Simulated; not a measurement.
CsLiCr2Te2S3: the effect of target pressure

CsLiCr2Te2S3:

```
Cs Li Cr Te S
1.0
     7.05684    0.00000    0.00788
     0.00000    3.98060    0.00000
    -2.68302    0.00000    8.67869
Cs Li Cr Te S
1 1 2 2 3
Cartesian
  -0.4655 0.0000 3.2730
  3.9824 1.9903 6.8528
  -1.6462 0.0000 8.2124
  1.5770 1.9903 8.4373
  3.1779 0.0000 1.3292
  1.9151 0.0000 6.5041
  4.3316 0.0000 5.9520
  -0.4879 1.9903 7.3270
  6.6516 1.9903 0.4725
```

The cell was built by a generator and needn't be a form met in nature.

Alike in all runs:

- Program: an electronic-structure code
- Task: relaxation of cell and atoms
- Functional: PBE
- Potentials or basis: built-in PAW
- Cutoff: 420 eV (not typed: the program's choice for these potentials)
- k mesh: 3 × 5 × 3
- Occupations: fermi-dirac, width 0.05 eV
- Spin: collinear spin, ferromagnetic start
- Starting moments: [0.0, 0.0, 3.0, 3.0, 0.0, 0.0, 0.0, 0.0, 0.0] μB

Each run relaxes the cell or the atoms first.

| target pressure | relaxed volume (Å³/atom) | gap on the mesh (eV) | moment (μB) |
| --- | --- | --- | --- |
| 10 GPa | 21.08 | none | 5.90 |
| 20 GPa | 18.41 | none | 0.18 |
| 2 GPa | ? | ? | ? |
| 5 GPa | 23.07 | 0.32 | 5.99 |

**Question.** What does the run with target pressure 2 GPa give?

**Answer.** Relaxed volume 25.00 Å³/atom; gap on the mesh 0.55 eV; moment 6.00 μB.

Worked out: A straight line through the other rows of the relaxed volume, of slope -0.304 Å³/atom per GPa, extrapolates to 23.80 Å³/atom, against the run's 25.00. The moment follows no smooth curve through the other rows.

Caveats: the plane-wave basis is chosen anew once the cell has moved, so the energies of steps on either side of that aren't comparable; only a ferromagnetic start was run, and an antiferromagnetic order may lie lower in energy (some runs); the volume moved by over 15 % (some runs); odd divisions of the mesh miss points on the zone boundary, where band edges often lie, so the gap on the mesh can be too wide (some runs); spin-orbit coupling is left out, which moves the levels of the heavy elements (some runs); the starting moments weren't kept (some runs).

A k mesh can miss the band edges.

A gap of «none» marks a metal or a gap under the smearing width.

Timing: 4 timed runs behind this (PBE cell relaxation; inputs of 9 atoms) took 84 s to 2.2 min of wall time each, on 8 threads of Arm Neoverse V1 or Arm Neoverse V2. Launch command: `dft run input.yaml --threads 8 --pin off --max-ram 20480MiB --backend cpu --events-out ev --progress --plain --runs-dir out`. The hosts were shared, and the program was a development build.
